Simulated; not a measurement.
C2H7AlBF, SMILES C[CH]([AlH2])BF, a ladder of methods at one geometry

Computed with an electronic-structure code, Python API.

Typed at the interpreter:
```pycon
>>> from pathlib import Path
>>> import dft as az
>>> import numpy as np
>>> geometry_ang = [
...     ("C", (-1.1057, 0.7005, -0.3972)),
...     ("C", (-0.0389, -0.2978, -0.3958)),
...     ("Al", (0.0821, -1.1717, 1.3852)),
...     ("B", (1.4405, 0.3747, -0.7773)),
...     ("F", (1.9039, 1.4452, -0.0047)),
...     ("H", (-0.9632, 1.562, 0.3371)),
...     ("H", (-2.0984, 0.2629, -0.1676)),
...     ("H", (-1.2003, 1.2231, -1.4237)),
...     ("H", (-0.2621, -1.0706, -1.0955)),
...     ("H", (1.2148, -2.3058, 1.6647)),
...     ("H", (-0.8869, -0.7501, 2.5978)),
...     ("H", (1.9913, -0.0276, -1.689)),
... ]
>>> c2h7albf = az.Crystal.molecule()
>>> for symbol, xyz in geometry_ang:
...     c2h7albf = c2h7albf.atom(symbol, xyz)
...
>>> calculation = c2h7albf.calculation().basis(gaussian="cc-pVDZ")
>>> print("functional    E (Ha)        dipole (D)   HOMO (eV)  LUMO (eV)")
functional    E (Ha)        dipole (D)   HOMO (eV)  LUMO (eV)
>>> for name in ["lda", "pbe0", "r2scan0", "hse06"]:
...     data = calculation.functional(name).forces().orbitals().run(threads=1, runs_dir="runs").report
...     lines = Path(data["orbitals_path"]).read_text().splitlines()
...     field_of = lambda key: [line.split("=")[1].strip() for line in lines if line.startswith(key)]
...     orbitals = [(27.211386 * float(e), s, float(n)) for e, s, n in zip(field_of("Ene="), field_of("Spin="), field_of("Occup="))]
...     homo = max(e for e, _, n in orbitals if n > 0.5)
...     lumo = min(e for e, _, n in orbitals if n < 0.5)
...     dipole = 4.803205 * np.linalg.norm(data["charge_distribution"]["dipole_moment_e_ang"])
...     print(f"{name:10s} {data['free_energy_ev'] / 27.211386246:14.6f} {dipole:9.3f} {homo:11.3f} {lumo:10.3f}")
...
lda           -444.792552     1.446      -6.138     -2.719
pbe0          -447.215714     1.537      -7.280     -1.669
r2scan0       -447.401817     1.589      -7.438     -1.497
hse06         -447.198674     1.537      -6.882     -2.041
```

The settings weren't tested for convergence. The geometry is a force-field or estimated start, not a minimum of this method, and the basis set is short of its limit. A lower total doesn't mark the better method: functionals have no common bound, and MP2 and coupled cluster aren't variational. Levels such as HOMO and LUMO are orbital energies: with these approximate functionals they aren't the ionisation energy and electron affinity, and their gap isn't the fundamental gap. For Al to Cl the sets with a tight d function, cc-pV(X+d)Z, are usual. hse06 follows the composition of plane-wave codes, whose totals differ by tens of mHa, up to about 0.1 Ha, from the form usual in Gaussian-basis programs (wpbeh). Wall time of the script: 23 s on 1 thread of Arm Neoverse V2 (shared host), peak memory 0.31 GiB.
